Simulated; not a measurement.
**Ga2O3: further runs on a relaxed guess**

This session takes a relaxed cell of Ga2O3 and sets out to get its elastic tensor and get the carriers' masses.

Computed with an electronic-structure code (DFT PBE, scalar-relativistic, plane waves, PAW, unless a step's input says otherwise).

1 further run of the same task is left out (set aside as unsound or not needed).

## 1. The system as given

The structure is orthorhombic, space group Amm2 (No. 38). Conventional cell: a = 3.093 Å, b = 3.970 Å, c = 9.604 Å, α = 90.00°, β = 90.00°, γ = 90.00°. Ga (site symmetry mm2) has 6 O at 1.97 to 2.07 Å as nearest neighbours. Ga (site symmetry mm2) has 5 O at 1.85 to 2.02 Å as nearest neighbours. O (site symmetry mm2) has 4 Ga at 1.93 to 2.07 Å as nearest neighbours. O (site symmetry mm2) is surrounded by 3 Ga at 1.85 to 1.97 Å. O (site symmetry mm2) is surrounded by 4 Ga at 2.02 to 2.06 Å.

Coordinates:

```cif
data_structure
_symmetry_space_group_name_H-M 'Amm2'
_symmetry_Int_Tables_number 38
_cell_length_a 3.0933
_cell_length_b 3.9701
_cell_length_c 9.6041
_cell_angle_alpha 90.000
_cell_angle_beta 90.000
_cell_angle_gamma 90.000
_cell_volume 117.94
loop_
_atom_site_label
_atom_site_type_symbol
_atom_site_symmetry_multiplicity
_atom_site_Wyckoff_symbol
_atom_site_fract_x
_atom_site_fract_y
_atom_site_fract_z
_atom_site_occupancy
Ga1 Ga 2 a 0.00000 0.00000 0.10099 1
Ga2 Ga 2 b 0.50000 0.50000 0.28175 1
O1 O 2 a 0.00000 0.50000 0.16124 1
O2 O 2 b 0.50000 0.50000 0.47388 1
O3 O 2 b 0.50000 0.00000 0.24223 1
```

The cell was relaxed beforehand at this level, from a generated guess; it needn't be the stable form of this composition. At a tolerance of 0.02 Å it has space group Amm2 (No. 38); it has 11.79 Å³/atom, an uncorrected energy of -1.76 eV/atom over the elements and, on its mesh, gap 2.10 eV.

## 2. Elastic constants, atoms relaxed

Input file input.yaml:

```yaml
crystal:
  lattice:
    - [3.0932260201, 0.0, 0.0]
    - [0.0, 1.9851893231, 4.8022627444]
    - [0.0, -1.9851893231, 4.8022627444]
  atoms:
    - { symbol: Ga, position: [0.0, 0.1010169147, 0.1010169147] }
    - { symbol: Ga, position: [0.5, 0.7817568309, 0.7817568309] }
    - { symbol: O, position: [0.0, 0.6612160334, 0.6612160334] }
    - { symbol: O, position: [0.5, 0.97388669, 0.97388669] }
    - { symbol: O, position: [0.5, 0.2422145868, 0.2422145868] }
basis:
  ecutwfc: 420
kpoints:
  mp_grid: { grid: [10, 8, 8] }
hamiltonian:
  xc: pbe
scf:
  occupations: { method: fixed }
output:
  forces: true
  stress: true
  eigenvalues: true
  polarization: {}
elastic:
  mode: relaxed_ion
  stencil: two_point
```

The run is started by

```
$ dft run input.yaml --threads 1 --pin off --max-ram 2560MiB --backend cpu --events-out ev --progress --plain --runs-dir out
```

What it wrote:

```text
Warning: RAYON_NUM_THREADS=1 ignored (pool sized by the plan → 1); use --threads N
Engine: dft, x86_64-unknown-linux-gnu
Pseudopotentials: kind: paw
Pseudopotential: Ga, paw, valence charge 13, recommended cutoff 420 eV (normal), Ga.paw
Pseudopotential: O, paw, valence charge 6, recommended cutoff 420 eV (normal), O.paw
Functional definition: PBE
  parameter kappa = 0.804
  parameter beta = 0.06672455060314922
  exchange = pbe_x(kappa = kappa, mu = beta*pi^2/3)
  correlation = pbe_c(beta = beta)
Crystal: 5 atoms, lattice volume = 58.978 Å³
Basis set: ecut = 420 eV, 1157 PW (Γ), exchange–correlation on 48×72×72 points (8 copies of the dense FFT grid, shifted against one another)
Bands: 27, of which v1, the nominal top of the filled ones, is band 22 counted from 1 (21 counted from 0)
Symmetry: 4 space group operations
Space group: Amm2 (ITA 38), of the structure as read, at distance tolerance 3.9e-5 Å
k-points: 126 of 640 (time reversal used)
Non-local potential: Ga, projectors of the file, l = 0: 2, l = 1: 2, l = 2: 3, l = 3: 1
Non-local potential: O, projectors of the file, l = 0: 2, l = 1: 2, l = 2: 1
PAW form: soft (Blöchl's): semilocal exchange-correlation on the pseudo side does not see the compensation charge
PAW one-centre angular grid: Ga, 590 points (default); XC on 64 Gauss nodes
PAW one-centre angular grid: O, 110 points (default); XC on 64 Gauss nodes
Initial density: superposition of atomic densities (neutral atoms: chi_scale 0, normalization atom), corrected by the library's trained network
Initial wavefunctions: pseudopotential atomic-orbital guess
Functional: x = pbe(κ = 0.804, μ = 0.2195149727645171), c = pbe(β = 0.06672455060314922)
SCF iter   1: F=—  HF=-9269.742126 eV  |F-HF|=—  |Δ(HF+E_count)|=         —  Δρ=1.82e-3  dr2=1.26e-3  ethr=1.77e-3  ⟨swp⟩=5.1  Hψ=11830  notcnv=0  defer=375
preconditioner: auto → none  [insulator: Δε(μ)=2.107 eV  Ē_g=17.282 eV  n_scr=16 (ndim 8)  ℏωp=32.1 eV  f_vac=0.135  ε∞_Penn≈4.4]
SCF iter   2: F=—  HF=-9269.742389 eV  |F-HF|=—  |Δ(HF+E_count)|=   2.63e-4  Δρ=1.54e-3  dr2=1.03e-3  ethr=2.85e-6  ⟨swp⟩=2.0  Hψ=7436  notcnv=0  defer=378
SCF iter   3: F=—  HF=-9269.742305 eV  |F-HF|=—  |Δ(HF+E_count)|=   8.41e-5  Δρ=6.12e-4  dr2=1.01e-4  ethr=2.35e-6  ⟨swp⟩=2.0  Hψ=4735  notcnv=0  defer=378
SCF iter   4: F=—  HF=-9269.742463 eV  |F-HF|=—  |Δ(HF+E_count)|=   1.58e-4  Δρ=1.92e-4  dr2=8.35e-6  ethr=2.31e-7  ⟨swp⟩=2.0  Hψ=4547  notcnv=0  defer=372
SCF iter   5: F=—  HF=-9269.742501 eV  |F-HF|=—  |Δ(HF+E_count)|=   3.83e-5  Δρ=5.19e-5  dr2=8.24e-7  ethr=1.90e-8  ⟨swp⟩=2.0  Hψ=6037  notcnv=0  defer=129
SCF iter   6: F=—  HF=-9269.742503 eV  |F-HF|=—  |Δ(HF+E_count)|=   1.53e-6  Δρ=1.83e-5  dr2=9.39e-8  ethr=1.87e-9  ⟨swp⟩=2.0  Hψ=5490  notcnv=0  defer=126
SCF iter   7: F=—  HF=-9269.742503 eV  |F-HF|=—  |Δ(HF+E_count)|=   1.62e-7  Δρ=1.24e-5  dr2=8.10e-8  ethr=2.13e-10  ⟨swp⟩=2.0  Hψ=6048  notcnv=0  defer=126
SCF iter   8: F=—  HF=-9269.742503 eV  |F-HF|=—  |Δ(HF+E_count)|=   8.22e-9  Δρ=1.70e-6  dr2=8.41e-10  ethr=1.84e-10  ⟨swp⟩=2.0  Hψ=4369  notcnv=0  defer=126
SCF iter   9: F=—  HF=-9269.742503 eV  |F-HF|=—  |Δ(HF+E_count)|=   1.87e-9  Δρ=5.24e-7  dr2=8.59e-11  ethr=1.91e-12  ⟨swp⟩=2.0  Hψ=6048  notcnv=0  defer=126
SCF iter  10: F=—  HF=-9269.742503 eV  |F-HF|=—  |Δ(HF+E_count)|=  1.95e-10  Δρ=1.64e-7  dr2=6.90e-12  ethr=1.95e-13 (applied; sched 1.00e-12)  ⟨swp⟩=2.0  Hψ=5787  notcnv=0  defer=126
SCF iter  11: F=—  HF=-9269.742503 eV  |F-HF|=—  |Δ(HF+E_count)|=  2.91e-11  Δρ=5.62e-8  dr2=7.08e-13  ethr=1.57e-14 (applied; sched 1.00e-12)  ⟨swp⟩=2.0  Hψ=5884  notcnv=0  defer=126
SCF iter  12: F=-9269.742503 eV  HF=-9269.742503 eV  |F-HF|=1.82e-12  |Δ(HF+E_count)|=  1.82e-12  Δρ=1.22e-8  dr2=4.48e-14  ethr=1.00e-12  ⟨swp⟩=10.9  Hψ=16916  notcnv=0
SCF 1 converged in 12 iterations: F = -9269.742503 eV  dr2 = 4.48e-14
relax step   1: F+E_penalty+E_count = -9269.74250289 eV  Δ(F+E_penalty+E_count) = +0.000e0 eV  max|allowed force component| = 9.787e-4 eV/Å  Δτ_max = 0.0000 Å  (12 SCF iters, accepted)
[... from here on, the SCF cycles and remarks between the steps are left out, and one step in 2 is shown ...]
relax step   2: F+E_penalty+E_count = -9269.74250296 eV  Δ(F+E_penalty+E_count) = -6.840e-8 eV  max|allowed force component| = 4.595e-4 eV/Å  Δτ_max = 0.0000 Å  (11 SCF iters, accepted)
relax step   4: F+E_penalty+E_count = -9269.74250298 eV  Δ(F+E_penalty+E_count) = -5.712e-10 eV  max|allowed force component| = 7.539e-5 eV/Å  Δτ_max = 0.0000 Å  (7 SCF iters, accepted)
relax step   1: F+E_penalty+E_count = -9269.74225699 eV  Δ(F+E_penalty+E_count) = +0.000e0 eV  max|allowed force component| = 2.244e-2 eV/Å  Δτ_max = 0.0000 Å  (13 SCF iters, accepted)
relax step   3: F+E_penalty+E_count = -9269.74229447 eV  Δ(F+E_penalty+E_count) = -1.418e-5 eV  max|allowed force component| = 1.800e-3 eV/Å  Δτ_max = 0.0012 Å  (10 SCF iters, accepted)
relax step   5: F+E_penalty+E_count = -9269.74229458 eV  Δ(F+E_penalty+E_count) = -1.509e-8 eV  max|allowed force component| = 3.325e-5 eV/Å  Δτ_max = 0.0000 Å  (7 SCF iters, accepted)
relax step   2: F+E_penalty+E_count = -9269.74229666 eV  Δ(F+E_penalty+E_count) = -2.276e-5 eV  max|allowed force component| = 1.578e-2 eV/Å  Δτ_max = 0.0007 Å  (10 SCF iters, accepted)
relax step   4: F+E_penalty+E_count = -9269.74231056 eV  Δ(F+E_penalty+E_count) = -9.691e-8 eV  max|allowed force component| = 6.611e-4 eV/Å  Δτ_max = 0.0001 Å  (8 SCF iters, accepted)
relax step   1: F+E_penalty+E_count = -9269.74227510 eV  Δ(F+E_penalty+E_count) = +0.000e0 eV  max|allowed force component| = 2.950e-2 eV/Å  Δτ_max = 0.0000 Å  (13 SCF iters, accepted)
relax step   3: F+E_penalty+E_count = -9269.74230974 eV  Δ(F+E_penalty+E_count) = -1.243e-5 eV  max|allowed force component| = 2.864e-3 eV/Å  Δτ_max = 0.0006 Å  (10 SCF iters, accepted)
relax step   5: F+E_penalty+E_count = -9269.74231053 eV  Δ(F+E_penalty+E_count) = -2.876e-7 eV  max|allowed force component| = 3.226e-4 eV/Å  Δτ_max = 0.0002 Å  (9 SCF iters, accepted)
relax step   1: F+E_penalty+E_count = -9269.74236229 eV  Δ(F+E_penalty+E_count) = +0.000e0 eV  max|allowed force component| = 2.915e-2 eV/Å  Δτ_max = 0.0000 Å  (13 SCF iters, accepted)
relax step   3: F+E_penalty+E_count = -9269.74239655 eV  Δ(F+E_penalty+E_count) = -1.241e-5 eV  max|allowed force component| = 2.734e-3 eV/Å  Δτ_max = 0.0006 Å  (10 SCF iters, accepted)
relax step   5: F+E_penalty+E_count = -9269.74239729 eV  Δ(F+E_penalty+E_count) = -3.372e-7 eV  max|allowed force component| = 2.804e-4 eV/Å  Δτ_max = 0.0002 Å  (9 SCF iters, accepted)
relax step   1: F+E_penalty+E_count = -9269.74217730 eV  Δ(F+E_penalty+E_count) = +0.000e0 eV  max|allowed force component| = 3.498e-2 eV/Å  Δτ_max = 0.0000 Å  (13 SCF iters, accepted)
relax step   3: F+E_penalty+E_count = -9269.74224329 eV  Δ(F+E_penalty+E_count) = -1.710e-5 eV  max|allowed force component| = 6.468e-3 eV/Å  Δτ_max = 0.0010 Å  (10 SCF iters, accepted)
relax step   5: F+E_penalty+E_count = -9269.74224506 eV  Δ(F+E_penalty+E_count) = -1.373e-7 eV  max|allowed force component| = 2.922e-5 eV/Å  Δτ_max = 0.0001 Å  (8 SCF iters, accepted)
relax step   2: F+E_penalty+E_count = -9269.74227223 eV  Δ(F+E_penalty+E_count) = -4.725e-5 eV  max|allowed force component| = 1.506e-2 eV/Å  Δτ_max = 0.0010 Å  (10 SCF iters, accepted)
relax step   4: F+E_penalty+E_count = -9269.74229039 eV  Δ(F+E_penalty+E_count) = -1.636e-6 eV  max|allowed force component| = 1.442e-3 eV/Å  Δτ_max = 0.0004 Å  (10 SCF iters, accepted)
relax step   1: F+E_penalty+E_count = -9269.74243608 eV  Δ(F+E_penalty+E_count) = +0.000e0 eV  max|allowed force component| = 1.127e-2 eV/Å  Δτ_max = 0.0000 Å  (11 SCF iters, accepted)
relax step   3: F+E_penalty+E_count = -9269.74245129 eV  Δ(F+E_penalty+E_count) = -4.613e-6 eV  max|allowed force component| = 4.743e-3 eV/Å  Δτ_max = 0.0003 Å  (9 SCF iters, accepted)
relax step   5: F+E_penalty+E_count = -9269.74245298 eV  Δ(F+E_penalty+E_count) = -1.412e-7 eV  max|allowed force component| = 2.204e-4 eV/Å  Δτ_max = 0.0001 Å  (9 SCF iters, accepted)
relax step   7: F+E_penalty+E_count = -9269.74245298 eV  Δ(F+E_penalty+E_count) = -2.528e-10 eV  max|allowed force component| = 2.672e-5 eV/Å  Δτ_max = 0.0000 Å  (7 SCF iters, accepted)
relax step   2: F+E_penalty+E_count = -9269.74244667 eV  Δ(F+E_penalty+E_count) = -1.059e-5 eV  max|allowed force component| = 9.846e-3 eV/Å  Δτ_max = 0.0008 Å  (10 SCF iters, accepted)
relax step   4: F+E_penalty+E_count = -9269.74245284 eV  Δ(F+E_penalty+E_count) = -1.555e-6 eV  max|allowed force component| = 9.379e-4 eV/Å  Δτ_max = 0.0006 Å  (9 SCF iters, accepted)
relax step   6: F+E_penalty+E_count = -9269.74245298 eV  Δ(F+E_penalty+E_count) = -1.610e-9 eV  max|allowed force component| = 8.517e-5 eV/Å  Δτ_max = 0.0000 Å  (8 SCF iters, accepted)
relax step   1: F+E_penalty+E_count = -9269.74243162 eV  Δ(F+E_penalty+E_count) = +0.000e0 eV  max|allowed force component| = 2.393e-2 eV/Å  Δτ_max = 0.0000 Å  (11 SCF iters, accepted)
relax step   3: F+E_penalty+E_count = -9269.74246235 eV  Δ(F+E_penalty+E_count) = -1.541e-5 eV  max|allowed force component| = 5.346e-3 eV/Å  Δτ_max = 0.0025 Å  (10 SCF iters, accepted)
relax step   5: F+E_penalty+E_count = -9269.74246589 eV  Δ(F+E_penalty+E_count) = -4.524e-9 eV  max|allowed force component| = 1.038e-4 eV/Å  Δτ_max = 0.0000 Å  (8 SCF iters, accepted)
relax step   7: F+E_penalty+E_count = -9269.74246589 eV  Δ(F+E_penalty+E_count) = -1.965e-10 eV  max|allowed force component| = 1.765e-5 eV/Å  Δτ_max = 0.0000 Å  (7 SCF iters, accepted)
relax step   2: F+E_penalty+E_count = -9269.74244694 eV  Δ(F+E_penalty+E_count) = -1.532e-5 eV  max|allowed force component| = 1.607e-2 eV/Å  Δτ_max = 0.0005 Å  (9 SCF iters, accepted)
relax step   4: F+E_penalty+E_count = -9269.74246589 eV  Δ(F+E_penalty+E_count) = -3.535e-6 eV  max|allowed force component| = 2.492e-4 eV/Å  Δτ_max = 0.0009 Å  (9 SCF iters, accepted)
relax step   6: F+E_penalty+E_count = -9269.74246589 eV  Δ(F+E_penalty+E_count) = -3.911e-10 eV  max|allowed force component| = 7.703e-5 eV/Å  Δτ_max = 0.0000 Å  (7 SCF iters, accepted)
relax step   1: F+E_penalty+E_count = -9269.74242652 eV  Δ(F+E_penalty+E_count) = +0.000e0 eV  max|allowed force component| = 3.804e-5 eV/Å  Δτ_max = 0.0000 Å  (11 SCF iters, accepted)
relax step   1: F+E_penalty+E_count = -9269.74242652 eV  Δ(F+E_penalty+E_count) = +0.000e0 eV  max|allowed force component| = 3.804e-5 eV/Å  Δτ_max = 0.0000 Å  (11 SCF iters, accepted)
[... 11 lines left out ...]
SCF 80 converged in 10 iterations: F = -9269.742427 eV  dr2 = 9.71e-17
NSCF: frozen V_eff on 188 k-points
NSCF: frozen V_eff on 129 k-points
SCF converged after 10 iterations
Free energy (F): -9269.742503 eV
Harris-Foulkes:  -9269.742503 eV  (|F-HF|=3.64e-12)
Internal energy: -9269.742503 eV  (E = F + TS)
E sigma→0 (E₀):  -9269.742503 eV
Fermi energy:    6.498005 eV
--- Per-component energies (eV) ---
  E_band       = -118.670290
  E_kinetic    = 757.545433
  E_local      = -5225.957119  (includes V_loc(G=0)·N_el)
  E_nonlocal   = 1010.416634
  E_hartree    = 2348.092000
  E_xc         = -355.355248
  E_vxc        = -393.935624  (∫ρ·V_xc dr)
  E_paw        = -4471.609248  (= ΣΔE_a)
  E_vpaw       = -962.930676  (= ΣTr[D̂ρ^β])
  E_aug_tail   = 0.007061  (compensation charges beyond the density's cutoff)
  E_ewald      = -3332.882016
  E_smearing   = -0.000000  (= −TS)
  E_closure    = -0.000000  (closes the sum)
  Σ components = -9269.742503   (vs F -9269.742503, Δ=0.00e0)
--- Forces (eV/Å), atoms counted from 1 ---
  atom   1  Ga     0.00000000    -0.00000000     0.00001054
  atom   2  Ga    -0.00000000     0.00000000    -0.00000871
  atom   3  O      0.00000000    -0.00000000    -0.00000249
  atom   4  O     -0.00000000     0.00000000     0.00001004
  atom   5  O      0.00000000    -0.00000000    -0.00000944
  max |Σ_I F_I| component: 5.38e-8 eV/Å
--- Stress (GPa, compression-positive) ---
       -0.001952      -0.000000       0.000000
       -0.000000       0.001496      -0.000000
        0.000000      -0.000000       0.000239
  P = ⅓ Tr σ = -0.0001 GPa (-0.001 kbar)
--- Band table (eV; the first three rows and the last of 126) ---
[... 4 lines left out ...]
--- Elastic constants: 6 strain directions × 2 members + reference (group order 4) ---
  dense FFT box of the reference and of every strained cell: 24×36×36
  strains applied: 11, 22, 33, 23, 13, 12; error gains: componentwise 1.00 (the most a stress slope's error grows in a printed constant), spectral 1.00 (1 for all six strains in a standard setting)
  reference relaxed by the batch: 5 steps; max|allowed force component| 9.79e-4 eV/Å at the deck's positions, 1.09e-5 at the last accepted step, 1.05e-5 by the solve of record
  largest displacement 8.5e-5 Å; the constants are those of the deck's cell at these positions:
  atoms:
    - { symbol: Ga, position: [6.303790859212035e-22, 0.10101325742764374, 0.10101325742764374] }
    - { symbol: Ga, position: [0.49999999999999994, 0.781760204044149, 0.781760204044149] }
    - { symbol: O, position: [-1.5218443048254077e-21, 0.6612248626889642, 0.6612248626889642] }
    - { symbol: O, position: [0.49999999999999994, 0.9738843435588264, 0.9738843435588264] }
    - { symbol: O, position: [0.49999999999999994, 0.24220838808041706, 0.24220838808041706] }
  C = ∂σ_k/∂η_j (tension-positive GPa; Voigt order 11 22 33 23 13 12):
       271.979     85.125     61.176      0.000      0.000      0.000
        85.251    190.231     88.821      0.000      0.000      0.000
        61.269     88.737    273.662      0.000      0.000      0.000
        -0.000      0.000      0.000     53.144      0.000     -0.000
        -0.000     -0.000     -0.000     -0.000     33.624      0.000
        -0.000      0.000     -0.000      0.000      0.000    102.316
  reference stress σ⁰ (GPa):      0.002     -0.001     -0.000      0.000     -0.000      0.000
  C* (energy form; C + prestress term) asymmetry max|C*_kj − C*_jk| = 1.233e-1 GPa — a small one proves nothing (zero by symmetry where the batch's group is 432, −43m or m−3m); a large one is finite-difference/SCF noise where every solve meets its electron count
  moduli (Voigt/Reuss/Hill, GPa): K = 134.03/132.06/133.04   G = 71.20/59.24/65.22   E = 168.18   ν = 0.289
  mechanically stable: yes (min eigenvalue of sym C = 33.62 GPa)
  e, the proper piezoelectric tensor (elastic.mode: relaxed_ion; C/m²; rows x y z; Voigt order 11 22 33 23 13 12):
      -0.00000   -0.00000   -0.00000    0.00000   -0.17443   -0.00000
       0.00000    0.00000    0.00000   -0.34987   -0.00000   -0.00000
       0.00618    0.55964    0.40604    0.00000    0.00000    0.00000
  ±, each entry's uncertainty from the finite density of the strings (C/m²), an estimate: the size of the correction for it that the entry includes:
       0.00000    0.00000    0.00000    0.00000    0.00164    0.00000
       0.00000    0.00000    0.00000    0.00004    0.00000    0.00000
       0.00558    0.00206    0.00287    0.00000    0.00000    0.00000
  the group's symmetry takes up to 4.4e-7 C/m² out of the measured responses: error of the strings' finite density and of the mesh across them, as far as it breaks the symmetry (raise kpoints.mp_grid and any string_points); the largest step of a string from the reference is 0.005 rad
  strain η (Voigt 11):  stress-route row diagonal C_11 = 271.98 GPa, energy-path curvature d²(F+E_count+ΔE)/dδ²/Ω₀ = 272.37 GPa
         δ    σ_11 (GPa)             F (eV)   n_scf  n_hpsi   n_pw
    -2.000e-3      -0.5448       -9269.7422946      10   61120   1170   relax 5 steps, max|allowed force component| 3.33e-5 eV/Å
     2.000e-3       0.5431       -9269.7423106      10   62723   1178   relax 5 steps, max|allowed force component| 3.29e-5 eV/Å
  strain η (Voigt 22):  stress-route row diagonal C_22 = 190.23 GPa, energy-path curvature d²(F+E_count+ΔE)/dδ²/Ω₀ = 190.16 GPa
         δ    σ_22 (GPa)             F (eV)   n_scf  n_hpsi   n_pw
    -2.000e-3      -0.3860       -9269.7423105      10   61048   1178   relax 6 steps, max|allowed force component| 1.40e-5 eV/Å
     2.000e-3       0.3749       -9269.7423973      10   61011   1178   relax 6 steps, max|allowed force component| 1.74e-5 eV/Å
  strain η (Voigt 33):  stress-route row diagonal C_33 = 273.66 GPa, energy-path curvature d²(F+E_count+ΔE)/dδ²/Ω₀ = 274.07 GPa
         δ    σ_33 (GPa)             F (eV)   n_scf  n_hpsi   n_pw
    -2.000e-3      -0.5488       -9269.7422451      10   61804   1178   relax 5 steps, max|allowed force component| 2.92e-5 eV/Å
     2.000e-3       0.5458       -9269.7422905      10   62302   1182   relax 5 steps, max|allowed force component| 2.52e-5 eV/Å
  strain η (Voigt 23):  stress-route row diagonal C_44 = 53.14 GPa, energy-path curvature d²(F+E_count+ΔE)/dδ²/Ω₀ = 53.76 GPa
         δ    σ_23 (GPa)             F (eV)   n_scf  n_hpsi   n_pw
    -2.000e-3      -0.1063       -9269.7424530      10   99144   1178   relax 7 steps, max|allowed force component| 2.67e-5 eV/Å
     2.000e-3       0.1063       -9269.7424530      10   99168   1178   relax 7 steps, max|allowed force component| 2.68e-5 eV/Å
  strain η (Voigt 13):  stress-route row diagonal C_55 = 33.62 GPa, energy-path curvature d²(F+E_count+ΔE)/dδ²/Ω₀ = 33.98 GPa
         δ    σ_13 (GPa)             F (eV)   n_scf  n_hpsi   n_pw
    -2.000e-3      -0.0672       -9269.7424659      10   91565   1178   relax 7 steps, max|allowed force component| 1.77e-5 eV/Å
     2.000e-3       0.0672       -9269.7424659      10   91582   1178   relax 7 steps, max|allowed force component| 1.77e-5 eV/Å
  strain η (Voigt 12):  stress-route row diagonal C_66 = 102.32 GPa, energy-path curvature d²(F+E_count+ΔE)/dδ²/Ω₀ = 102.74 GPa
         δ    σ_12 (GPa)             F (eV)   n_scf  n_hpsi   n_pw
    -2.000e-3      -0.2046       -9269.7424265      10   92034   1178   relax 1 steps, max|allowed force component| 3.80e-5 eV/Å
     2.000e-3       0.2046       -9269.7424265      10   91045   1178   relax 1 steps, max|allowed force component| 3.80e-5 eV/Å
--- Formal polarisation (Berry phase): one branch of a lattice of values; only differences between neighbouring runs are physical ---
  axis  mesh            electronic          ionic      p = total  spread (rad)  least overlap  resolved gap  δp at fixed H ≤   (phases in cycles; p mod 1; gap in eV; gap and δp judge the states as solved, not the mesh's step, its correction or the SCF's stop)
  b1    10×8×8          1.00000000    12.50000000    13.50000000      0.000000         0.9363        2.3037           3.9e-6
  b2    10×8×8          0.15492970    22.73996057    22.89489027      0.054837         0.9271        2.3037           3.5e-6
  b3    10×8×8          0.15492970    22.73996057    22.89489027      0.054837         0.9271        2.3037           3.5e-6
  quantum along a1:   0.05244718 e/Å² =    84.029649 µC/cm²
  quantum along a2:   0.08810775 e/Å² =   141.164184 µC/cm²
  quantum along a3:   0.08810775 e/Å² =   141.164184 µC/cm²
  P = (  0.70803695,  -0.00000000,   3.72842130) e/Å² = ( 1134.400262,    -0.000000,  5973.589494) µC/cm²  (mod the quanta)
```

Run time: 21 min. Hardware: 1 thread of Intel Xeon 6975P-C (Granite Rapids), shared host; peak memory 0.76 GiB.

Derived from the tensor and the density, 5.278 g/cm³, with v_l = √((B+4G/3)/ρ), v_t = √(G/ρ), v_m = [(2/v_t³+1/v_l³)/3]^(−1/3) and Θ = (ħ/k_B)·v_m·(6π²n/V)^(1/3):

| quantity | value |
| --- | --- |
| bulk modulus B | 133.0 GPa |
| shear modulus G | 65.2 GPa |
| B/G | 2.04 |
| universal anisotropy index | 1.02 |
| sound speeds v_l, v_t | 6457, 3515 m/s |
| Debye temperature Θ | 513 K |

Young's modulus by Cartesian direction:

| direction | E (GPa) |
| --- | --- |
| (1, 0, 0) | 232 |
| (0, 1, 0) | 145 |
| (0, 0, 1) | 230 |
| (1, 1, 0) | 229 |
| (1, 0, 1) | 106 |
| (0, 1, 1) | 152 |
| (1, 1, 1) | 137 |

Proper relaxed-ion piezoelectric tensor e (C/m²; columns xx yy zz yz xz xy; signs follow the cell's orientation):

```
x    0.00  0.00  0.00  0.00 -0.17  0.00
y    0.00  0.00  0.00 -0.35  0.00  0.00
z    0.01  0.56  0.41  0.00  0.00  0.00
```

Strain coefficients d = e·C⁻¹ (pC/N):

```
x    0.0  0.0  0.0  0.0 -5.2  0.0
y    0.0  0.0  0.0 -6.6  0.0  0.0
z   -1.1  3.1  0.7  0.0  0.0  0.0
```

(Continued in part 2 of 2.)
